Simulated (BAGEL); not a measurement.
# CH4BFO (SMILES CB(O)F): HF/STO-3G (density fitting with qzvpp-jkfit)

What is the vertical electron affinity of CH4BFO at HF/STO-3G (density fitting with qzvpp-jkfit)? 

The results are computed with BAGEL 1.2.2.

## Step 1: The molecule

The species is CH4BFO (8 atoms), meant as a singlet with charge 0. SMILES: `CB(O)F`. The shape is that of a PBE0-D4/def2-TZVP optimisation. This is one conformer, not always the lowest.

Bond lengths: C1–B2 1.558 Å, B2–O3 1.353 Å, B2–F4 1.343 Å, C1–H5 1.094 Å, C1–H6 1.090 Å, C1–H7 1.094 Å, O3–H8 0.962 Å. Angles: C1–B2–O3 122.1°, C1–B2–F4 119.9°, O3–B2–F4 118.0°, B2–C1–H5 110.3°, B2–C1–H6 112.6°, B2–C1–H7 110.2°, B2–O3–H8 112.8°, H5–C1–H6 108.7°, H5–C1–H7 106.1°, H6–C1–H7 108.7°.

## Step 2: A single-point energy at HF/STO-3G (density fitting with qzvpp-jkfit)

The input, input.json:

```json
{ "bagel": [

{
  "title": "molecule",
  "basis": "sto-3g",
  "df_basis": "qzvpp-jkfit",
  "angstrom": true,
  "geometry": [
    { "atom": "C", "xyz": [      -0.375600,       0.897500,      -0.278300 ] },
    { "atom": "B", "xyz": [       0.324600,      -0.465700,       0.003700 ] },
    { "atom": "O", "xyz": [      -0.051000,      -1.270300,       1.024700 ] },
    { "atom": "F", "xyz": [       1.335700,      -0.873300,      -0.779900 ] },
    { "atom": "H", "xyz": [      -0.786300,       0.909700,      -1.292400 ] },
    { "atom": "H", "xyz": [      -1.178800,       1.109000,       0.426900 ] },
    { "atom": "H", "xyz": [       0.352700,       1.713000,      -0.235500 ] },
    { "atom": "H", "xyz": [       0.471000,      -2.077000,       1.075000 ] }
  ]
},

{
  "title": "hf"
},

{
  "title": "print",
  "file": "orbitals.molden",
  "orbitals": true
}

]}
```

Run with:

```bash
$ BAGEL_NUM_THREADS=1 BAGEL input.json > input.out
```

Log:

```text
* using 1 threads per process

  ===============================================================
  ===============================================================

  *** Geometry ***

  { "atom" : "C", "xyz" : [     -0.709781,      1.696029,     -0.525911 ] },
  { "atom" : "B", "xyz" : [      0.613405,     -0.880045,      0.006992 ] },
  { "atom" : "O", "xyz" : [     -0.096376,     -2.400519,      1.936402 ] },
  { "atom" : "F", "xyz" : [      2.524107,     -1.650298,     -1.473797 ] },
  { "atom" : "H", "xyz" : [     -1.485892,      1.719084,     -2.442282 ] },
  { "atom" : "H", "xyz" : [     -2.227609,      2.095706,      0.806724 ] },
  { "atom" : "H", "xyz" : [      0.666506,      3.237101,     -0.445031 ] },
  { "atom" : "H", "xyz" : [      0.890061,     -3.924961,      2.031456 ] },

  Number of auxiliary basis functions:      376

  Since a DF basis is specified, we compute 2- and 3-index integrals:
    o Being stored without compression. Storage requirement is 0.002 GB

  Number of basis functions:       24
  Number of electrons      :       32

    * METHOD: MOLECULE                             0.11

  *** RHF ***

  === Nuclear Repulsion ===
   112.6660374654

      * DIIS with orbital gradients will be used.

  === RHF iteration (sto-3g) ===
      0       -236.02648208          0.02094079           0.01
      1       -236.10329309          0.00545281           0.01
      2       -236.10805561          0.00110259           0.01
      3       -236.10836412          0.00017827           0.01
      4       -236.10837097          0.00004927           0.01
      5       -236.10837184          0.00001372           0.01
      6       -236.10837190          0.00000278           0.01
      7       -236.10837191          0.00000066           0.01
      8       -236.10837191          0.00000017           0.01
      9       -236.10837191          0.00000005           0.01
     10       -236.10837191          0.00000002           0.01
     11       -236.10837191          0.00000000           0.01
    * SCF iteration converged.

    * Permanent dipole moment:
           (   -0.155760,     0.259213,    -0.029122) a.u.

    * METHOD: HF                                   0.18

    * METHOD: PRINT                                0.00

  ===============================================================
```

Wall time 0.43 s (1 thread of Arm Neoverse V1, shared host).

## Step 3: The doublet anion

The input, input.json:

```json
{ "bagel" : [

{
  "title" : "molecule",
  "basis" : "sto-3g",
  "df_basis" : "qzvpp-jkfit",
  "angstrom" : "true",
  "geometry" : [
    { "atom" : "C", "xyz" : [      -0.375600,       0.897500,      -0.278300 ] },
    { "atom" : "B", "xyz" : [       0.324600,      -0.465700,       0.003700 ] },
    { "atom" : "O", "xyz" : [      -0.051000,      -1.270300,       1.024700 ] },
    { "atom" : "F", "xyz" : [       1.335700,      -0.873300,      -0.779900 ] },
    { "atom" : "H", "xyz" : [      -0.786300,       0.909700,      -1.292400 ] },
    { "atom" : "H", "xyz" : [      -1.178800,       1.109000,       0.426900 ] },
    { "atom" : "H", "xyz" : [       0.352700,       1.713000,      -0.235500 ] },
    { "atom" : "H", "xyz" : [       0.471000,      -2.077000,       1.075000 ] }
  ]
},

{ "title" : "uhf", "charge" : -1, "nopen" : 1 },

{ "title" : "print", "file" : "orbitals.molden", "orbitals" : "true" }

]}
```

Run with:

```bash
$ BAGEL_NUM_THREADS=1 BAGEL input.json > input.out
```

Log:

```text
* using 1 threads per process

  ===============================================================
  ===============================================================

  *** Geometry ***

  { "atom" : "C", "xyz" : [     -0.709781,      1.696029,     -0.525911 ] },
  { "atom" : "B", "xyz" : [      0.613405,     -0.880045,      0.006992 ] },
  { "atom" : "O", "xyz" : [     -0.096376,     -2.400519,      1.936402 ] },
  { "atom" : "F", "xyz" : [      2.524107,     -1.650298,     -1.473797 ] },
  { "atom" : "H", "xyz" : [     -1.485892,      1.719084,     -2.442282 ] },
  { "atom" : "H", "xyz" : [     -2.227609,      2.095706,      0.806724 ] },
  { "atom" : "H", "xyz" : [      0.666506,      3.237101,     -0.445031 ] },
  { "atom" : "H", "xyz" : [      0.890061,     -3.924961,      2.031456 ] },

  Number of auxiliary basis functions:      376

  Since a DF basis is specified, we compute 2- and 3-index integrals:
    o Being stored without compression. Storage requirement is 0.002 GB

  Number of basis functions:       24
  Number of electrons      :       32

    * METHOD: MOLECULE                             0.10

  *** Open-shell HF ***

  === Nuclear Repulsion ===
   112.6660374654

      * DIIS with orbital gradients will be used.

  === UHF iteration (sto-3g) ===
      0       -235.71674232          0.03741347           0.02
      1       -235.79675692          0.00762346           0.02
      2       -235.80152414          0.00217310           0.02
      3       -235.80217579          0.00048543           0.02
      4       -235.80225612          0.00014105           0.02
      5       -235.80227561          0.00002820           0.02
      6       -235.80227781          0.00000857           0.02
      7       -235.80227825          0.00000320           0.02
      8       -235.80227835          0.00000132           0.02
      9       -235.80227838          0.00000046           0.02
     10       -235.80227839          0.00000016           0.02
     11       -235.80227839          0.00000005           0.02
     12       -235.80227839          0.00000002           0.02
     13       -235.80227839          0.00000000           0.02
    * SCF iteration converged.

    * S^2 (UHF) is 0.7582

    * Permanent dipole moment:
           (   -0.176901,     0.195408,     0.042467) a.u.

    * METHOD: UHF                                  0.30

    * METHOD: PRINT                                0.00

  ===============================================================
```

It took 0.52 s on 1 thread of Arm Neoverse V1, shared host.

## Step 4: What came out

Level: HF/STO-3G (density fitting with qzvpp-jkfit).

```
                                         quantity          value
                     singlet CH4BFO: total energy  -236.10837 Eh
                    singlet CH4BFO: dipole moment         0.77 D
                      singlet CH4BFO: HOMO energy      -11.06 eV
                      singlet CH4BFO: LUMO energy        9.23 eV
                    singlet CH4BFO: HOMO–LUMO gap       20.29 eV
                      doublet anion: total energy  -235.80228 Eh
                              doublet anion: ⟨S²⟩          0.758
vertical electron affinity (to the doublet anion)      -8.329 eV
```

In words: The anion lies 8.33 eV (804 kJ/mol) above the neutral: the electron isn't bound at this level, and such a value depends on the basis. Without diffuse functions anions come out too high. Hartree–Fock misses the correlation that binds many anions. In a minimal basis such a difference can be off by several eV, whatever the method.
